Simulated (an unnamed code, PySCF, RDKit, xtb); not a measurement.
# C5H11ClO: ranking a sample of isomers, part 2 of 3

A sample of isomers of C5H11ClO is drawn. Aim: find which of them has the lowest free energy at 298.15 K, then its properties. The sample is small against all isomers, and the most stable one of this formula need not be in it.

xtb, the unnamed code and PySCF; isolated molecules. The steps go on from the part before.

## (7) Harmonic analysis of the finalists

The lowest few in one piece go on as finalists (c091a drops out). In this search the thermal terms come from GFN2-xTB at its own nearest minimum. The first, c164a:

start.xyz

```xyz
18
c164a
C      0.896406     0.723137     2.932128
C     -0.192143     0.878375     1.890814
C      0.230945     0.540406     0.466700
C      1.409050     1.375193    -0.025009
C      1.683402     1.147428    -1.504671
Cl    -1.599836    -0.202543     2.329609
O      1.085838     2.734378     0.239256
H      1.689373     1.464888     2.744585
H      0.497153     0.897844     3.941278
H      1.335196    -0.287073     2.902105
H     -0.600846     1.898131     1.917894
H      0.496021    -0.529160     0.407710
H     -0.630022     0.700910    -0.204294
H      2.313601     1.081265     0.551824
H      1.912261     0.089927    -1.711033
H      2.545956     1.746562    -1.841536
H      0.805504     1.440425    -2.102045
H      1.817924     3.278743    -0.077924
```

Command:

```console
$ xtb start.xyz --gfn 2 --ohess tight
```

The log of the run, cut to the lines that bear on the results:

```text
[...]
         ::                     SUMMARY                     ::
         :::::::::::::::::::::::::::::::::::::::::::::::::::::
         :: total energy             -24.936567947256 Eh    ::
         :: gradient norm              0.000071083417 Eh/a0 ::
         :: HOMO-LUMO gap              6.774406234646 eV    ::
         ::.................................................::
         :: SCC energy               -25.186847684810 Eh    ::
         :: -> isotropic ES            0.033145514209 Eh    ::
         :: -> anisotropic ES          0.002888800852 Eh    ::
         :: -> anisotropic XC          0.007471462988 Eh    ::
         :: -> dispersion             -0.011609643538 Eh    ::
         :: repulsion energy           0.250279737554 Eh    ::
         :: add. restraining           0.000000000000 Eh    ::
         :: total charge               0.000000000000 e     ::
         :::::::::::::::::::::::::::::::::::::::::::::::::::::
[...]
          | TOTAL ENERGY              -24.936567947259 Eh   |
          | TOTAL ENTHALPY            -24.773872908240 Eh   |
          | TOTAL FREE ENERGY         -24.818174715430 Eh   |
          | GRADIENT NORM               0.000071084113 Eh/α |
[...]
```

## (8) Zero-point energy and free-energy terms

As xtb prints them, at 298.15 K, with its own treatment of low modes:

```
label                 SMILES     spin  lowest mode (cm⁻¹)  zero-point (kcal/mol)  G − E (kcal/mol)
c164a  C[C@H](Cl)C[C@@H](C)O  singlet                  41                   95.7              74.3
c723c           CC(C)(CO)CCl  singlet                  83                   95.8              74.7
c337a         CC[C@H](CO)CCl  singlet                  49                   96.1              74.7
c921a               OCCCCCCl  singlet                  29                   96.4              74.9
c955c         CCOC[C@H](C)Cl  singlet                  45                   95.5              73.8
```

## (9) Energies at the top level

Single points at CCSD(T)/def2-SVP + MP2/def2-TZVPP - MP2/def2-SVP on the refined geometries decide the order.

c164a, CCSD(T)/def2-SVP:

input.yaml

```yaml
crystal:
  periodic: [false, false, false]
  atoms:
    - {symbol: C, position_ang: [0.896406, 0.723137, 2.932128]}
    - {symbol: C, position_ang: [-0.192143, 0.878375, 1.890814]}
    - {symbol: C, position_ang: [0.230945, 0.540406, 0.466700]}
    - {symbol: C, position_ang: [1.409050, 1.375193, -0.025009]}
    - {symbol: C, position_ang: [1.683402, 1.147428, -1.504671]}
    - {symbol: Cl, position_ang: [-1.599836, -0.202543, 2.329609]}
    - {symbol: O, position_ang: [1.085838, 2.734378, 0.239256]}
    - {symbol: H, position_ang: [1.689373, 1.464888, 2.744585]}
    - {symbol: H, position_ang: [0.497153, 0.897844, 3.941278]}
    - {symbol: H, position_ang: [1.335196, -0.287073, 2.902105]}
    - {symbol: H, position_ang: [-0.600846, 1.898131, 1.917894]}
    - {symbol: H, position_ang: [0.496021, -0.529160, 0.407710]}
    - {symbol: H, position_ang: [-0.630022, 0.700910, -0.204294]}
    - {symbol: H, position_ang: [2.313601, 1.081265, 0.551824]}
    - {symbol: H, position_ang: [1.912261, 0.089927, -1.711033]}
    - {symbol: H, position_ang: [2.545956, 1.746562, -1.841536]}
    - {symbol: H, position_ang: [0.805504, 1.440425, -2.102045]}
    - {symbol: H, position_ang: [1.817924, 3.278743, -0.077924]}
basis:
  gaussian: {orbitals: def2-SVP}
correlation: {method: ccsd_t, frozen_orbitals: {O: 1, C: 1, Cl: 5, H: 0}}
```

Command:

```console
$ dft run input.yaml --threads 4 --pin off --max-ram 7830MiB --events-out events.jsonl --progress --plain --runs-dir runs
```

The log of the run, cut to the lines that bear on the results:

```text
Warning: RAYON_NUM_THREADS=4 ignored (pool sized by the plan → 4); use --threads N
Functional definition: HF
  name "HF"
[...]
1591 factors; integrals over basis functions are off by at most 1.5e-3 eV
[...]
mean field -19857.92733783 eV, -729.7653694786 hartree, gradient 1.7e-6 eV, S^2 0.000000; 0 other end points of the search recorded, 0 dependent functions left out
11 core orbitals not correlated: weight in the atoms' cores, before any rotation towards them, 1.000 or more for the frozen orbitals, at most 0.000 for the correlated occupied ones
reference -19857.92733783 eV, -729.7653694786 hartree; 22, 22 occupied and 124, 124 virtual orbitals, 1591 factors
second order -28.32076411 eV of doubles, -0.00000000 eV of singles
cycle   1  -29.65200225 eV  change    -1.3e0 eV  update   1.0e-1
[...]
cycle   8  -30.49073623 eV  change    1.5e-5 eV  update   3.4e-5
perturbative correction -0.87013286 eV, -0.0319767929 hartree
Total energy: -19889.28820692 eV, -730.9178601606 hartree
```

Run time: 51 s. Hardware: 4 threads of Arm Neoverse V1, shared host; peak memory 1.6 GiB.

## (10) c164a at MP2/def2-TZVPP

input.yaml, as its differences from that of step 9:

```diff
@@ -22,3 +22,9 @@
 basis:
-  gaussian: {orbitals: def2-SVP}
-correlation: {method: ccsd_t, frozen_orbitals: {O: 1, C: 1, Cl: 5, H: 0}}
+  gaussian:
+    orbitals: def2-TZVPP
+correlation:
+  method: mp2
+  frozen_orbitals: {O: 1, C: 1, Cl: 5, H: 0}
+magnetization:
+  spin_polarized: false
+  initial_magnetization: 0
```

Command:

```console
$ dft run input.yaml --threads 4 --pin off --max-ram 7830MiB --events-out events.jsonl --progress --plain --runs-dir runs
```

The log of the run, cut to the lines that bear on the results:

```text
Warning: RAYON_NUM_THREADS=4 ignored (pool sized by the plan → 4); use --threads N
[... 2 set-up lines as earlier in the session ...]
[...]
2249 factors; integrals over basis functions are off by at most 1.1e-3 eV
[...]
mean field -19870.55597537 eV, -730.2294633481 hartree, gradient 2.7e-6 eV, S^2 0.000000; 0 other end points of the search recorded, 0 dependent functions left out
11 core orbitals not correlated: weight in the atoms' cores, before any rotation towards them, 1.000 or more for the frozen orbitals, at most 0.000 for the correlated occupied ones
reference -19870.55597537 eV, -730.2294633481 hartree; 22, 22 occupied and 349, 349 virtual orbitals, 2249 factors
second order -35.56833849 eV of doubles, -0.00000000 eV of singles
Total energy: -19906.12431385 eV, -731.5365756785 hartree
```

Run time: 12 s. Hardware: 4 threads of Arm Neoverse V1, shared host; peak memory 1.6 GiB.

## (11) c723c at CCSD(T)/def2-SVP

input.yaml

```yaml
basis:
  gaussian:
    orbitals: def2-SVP
crystal:
  periodic: [false, false, false]
  atoms:
    - {symbol: C, position_ang: [-1.265860, -0.355791, 0.920330]}
    - {symbol: C, position_ang: [-0.215405, 0.354878, 0.065079]}
    - {symbol: C, position_ang: [1.072227, -0.472827, 0.003890]}
    - {symbol: C, position_ang: [-0.785235, 0.534788, -1.360430]}
    - {symbol: C, position_ang: [0.064248, 1.763291, 0.596845]}
    - {symbol: Cl, position_ang: [0.807853, 1.779135, 2.243474]}
    - {symbol: O, position_ang: [0.087641, 1.191521, -2.250966]}
    - {symbol: H, position_ang: [-1.471218, -1.366092, 0.530854]}
    - {symbol: H, position_ang: [-2.215910, 0.204557, 0.932682]}
    - {symbol: H, position_ang: [-0.916724, -0.452481, 1.959404]}
    - {symbol: H, position_ang: [1.486831, -0.626194, 1.011111]}
    - {symbol: H, position_ang: [1.849080, 0.034944, -0.592627]}
    - {symbol: H, position_ang: [0.876748, -1.462423, -0.442083]}
    - {symbol: H, position_ang: [-1.699476, 1.151717, -1.313122]}
    - {symbol: H, position_ang: [-1.088963, -0.463419, -1.740390]}
    - {symbol: H, position_ang: [0.820982, 0.592509, -2.441393]}
    - {symbol: H, position_ang: [-0.868692, 2.341914, 0.675732]}
    - {symbol: H, position_ang: [0.754025, 2.295065, -0.072860]}
correlation:
  method: ccsd_t
  frozen_orbitals: {O: 1, C: 1, Cl: 5, H: 0}
```

Command:

```console
$ dft run input.yaml --threads 4 --pin off --max-ram 7830MiB --events-out events.jsonl --progress --plain --runs-dir runs
```

The log of the run, cut to the lines that bear on the results:

```text
Warning: RAYON_NUM_THREADS=4 ignored (pool sized by the plan → 4); use --threads N
[... 2 set-up lines as earlier in the session ...]
[...]
1594 factors; integrals over basis functions are off by at most 1.3e-3 eV
[...]
mean field -19857.72221127 eV, -729.7578312167 hartree, gradient 2.3e-6 eV, S^2 0.000000; 0 other end points of the search recorded, 0 dependent functions left out
11 core orbitals not correlated: weight in the atoms' cores, before any rotation towards them, 1.000 or more for the frozen orbitals, at most 0.000 for the correlated occupied ones
reference -19857.72221127 eV, -729.7578312167 hartree; 22, 22 occupied and 124, 124 virtual orbitals, 1594 factors
second order -28.44897144 eV of doubles, -0.00000000 eV of singles
cycle   1  -29.74132567 eV  change    -1.3e0 eV  update   1.1e-1
[...]
cycle   8  -30.58649264 eV  change    1.9e-5 eV  update   3.7e-5
perturbative correction -0.88548399 eV, -0.0325409363 hartree
Total energy: -19889.19418789 eV, -730.9144050251 hartree
```

Wall time 49 s (4 threads of Arm Neoverse V1, shared host); peak memory 1.7 GiB.

## (12) Free energies and the winner

Energies in kcal/mol from c164a; G adds the thermal terms to the CCSD(T)/def2-SVP + MP2/def2-TZVPP - MP2/def2-SVP energy. The columns left of the relaxed level are at the tight-binding geometries.

```
label                 SMILES     spin  GFN2-xTB  HF/STO-3G  r2SCAN-D4/def2-SVP  r2SCAN-D4/def2-SVP, relaxed  HF/def2-SVP  MP2/def2-SVP  CCSD(T)/def2-SVP + MP2/def2-TZVPP - MP2/def2-SVP     G  share at equilibrium     T1
c164a  C[C@H](Cl)C[C@@H](C)O  singlet       0.0        0.0                 0.0                          0.0          0.0           0.0                                               0.0   0.0                99.0 %  0.009
c723c           CC(C)(CO)CCl  singlet       1.1        3.8                 2.6                          2.8          4.7           1.8                                               2.3   2.7                 1.0 %  0.009
c337a         CC[C@H](CO)CCl  singlet       4.9        3.7                 4.5                          4.4          4.1           4.3                                               4.3   4.7               < 0.1 %  0.008
c921a               OCCCCCCl  singlet       4.9        3.5                 6.8                          6.8          5.2           7.3                                               6.8   7.3               < 0.1 %  0.008
c955c         CCOC[C@H](C)Cl  singlet       3.6       -1.6                 8.5                          8.9          7.1          11.2                                              11.0  10.4               < 0.1 %  0.009
```

Lowest found: c164a, `C[C@H](Cl)C[C@@H](C)O`, a singlet. Some bond lengths: C1–C2 1.514 Å, C2–C3 1.524 Å, C3–C4 1.525 Å, C4–C5 1.522 Å, C2–Cl6 1.828 Å, C4–O7 1.422 Å, C1–H8 1.102 Å, C1–H9 1.099 Å, C1–H10 1.102 Å, C2–H11 1.099 Å, C3–H12 1.104 Å, C3–H13 1.103 Å, C4–H14 1.112 Å, C5–H15 1.101 Å, C5–H16 1.103 Å, C5–H17 1.102 Å. Some angles: C1–C2–C3 114.9°, C1–C2–Cl6 109.1°, C3–C2–Cl6 107.9°, C2–C3–C4 113.2°, C3–C4–C5 111.8°, C3–C4–O7 106.7°, C5–C4–O7 111.4°, C1–C2–H11 110.2°, C3–C2–H11 109.4°, Cl6–C2–H11 104.9°.

```xyz
18

C     0.8964    0.7231    2.9321
C    -0.1921    0.8784    1.8908
C     0.2309    0.5404    0.4667
C     1.4090    1.3752   -0.0250
C     1.6834    1.1474   -1.5047
Cl   -1.5998   -0.2025    2.3296
O     1.0858    2.7344    0.2393
H     1.6894    1.4649    2.7446
H     0.4972    0.8978    3.9413
H     1.3352   -0.2871    2.9021
H    -0.6008    1.8981    1.9179
H     0.4960   -0.5292    0.4077
H    -0.6300    0.7009   -0.2043
H     2.3136    1.0813    0.5518
H     1.9123    0.0899   -1.7110
H     2.5460    1.7466   -1.8415
H     0.8055    1.4404   -2.1020
H     1.8179    3.2787   -0.0779
```

## (13) Density, orbitals and dipole (PBE0/def2-SVPD)

input.yaml

```yaml
crystal:
  periodic: [false, false, false]
  atoms:
    - {symbol: C, position_ang: [0.896406, 0.723137, 2.932128]}
    - {symbol: C, position_ang: [-0.192143, 0.878375, 1.890814]}
    - {symbol: C, position_ang: [0.230945, 0.540406, 0.466700]}
    - {symbol: C, position_ang: [1.409050, 1.375193, -0.025009]}
    - {symbol: C, position_ang: [1.683402, 1.147428, -1.504671]}
    - {symbol: Cl, position_ang: [-1.599836, -0.202543, 2.329609]}
    - {symbol: O, position_ang: [1.085838, 2.734378, 0.239256]}
    - {symbol: H, position_ang: [1.689373, 1.464888, 2.744585]}
    - {symbol: H, position_ang: [0.497153, 0.897844, 3.941278]}
    - {symbol: H, position_ang: [1.335196, -0.287073, 2.902105]}
    - {symbol: H, position_ang: [-0.600846, 1.898131, 1.917894]}
    - {symbol: H, position_ang: [0.496021, -0.529160, 0.407710]}
    - {symbol: H, position_ang: [-0.630022, 0.700910, -0.204294]}
    - {symbol: H, position_ang: [2.313601, 1.081265, 0.551824]}
    - {symbol: H, position_ang: [1.912261, 0.089927, -1.711033]}
    - {symbol: H, position_ang: [2.545956, 1.746562, -1.841536]}
    - {symbol: H, position_ang: [0.805504, 1.440425, -2.102045]}
    - {symbol: H, position_ang: [1.817924, 3.278743, -0.077924]}
basis:
  gaussian: {orbitals: def2-SVPD}
total_charge: 0
hamiltonian: {xc: {name: PBE0}}
output: {forces: true, orbitals: {seedname: orbitals}}
```

Command:

```console
$ dft run input.yaml --threads 4 --pin off --max-ram 7830MiB --events-out events.jsonl --progress --plain --runs-dir runs
```

The log of the run, cut to the lines that bear on the results:

```text
Warning: RAYON_NUM_THREADS=4 ignored (pool sized by the plan → 4); use --threads N
Functional definition: PBE0
  name "PBE0"
[...]
2020 factors; their error is unknown
[...]
mean field -19913.30815638 eV, -731.8005770219 hartree, gradient 4.1e-5 eV, S^2 0.000000; 0 other end points of the search recorded, 0 dependent functions left out
[...]
reference -19913.30820124 eV, -731.8005786704 hartree; 33, 33 occupied and 205, 205 virtual orbitals, 2020 factors
[...]
Atom 13 at     2.313601     1.081265     0.551824 Å, force    -0.142294     0.113995    -0.066764 eV/Å
Atom 14 at     1.912261     0.089927    -1.711033 Å, force    -0.015510     0.064421     0.044548 eV/Å
Atom 15 at     2.545956     1.746562    -1.841536 Å, force    -0.066119    -0.051953     0.031407 eV/Å
Atom 16 at     0.805504     1.440425    -2.102045 Å, force     0.068035    -0.029004     0.041094 eV/Å
Atom 17 at     1.817924     3.278743    -0.077924 Å, force    -0.276761    -0.032508     0.103049 eV/Å
Dipole moment:     0.683978     0.186926    -0.317623 e Å
```

Wall time 8.1 s (4 threads of Arm Neoverse V1, shared host); peak memory 0.9 GiB.

[end of part 2 of 3]
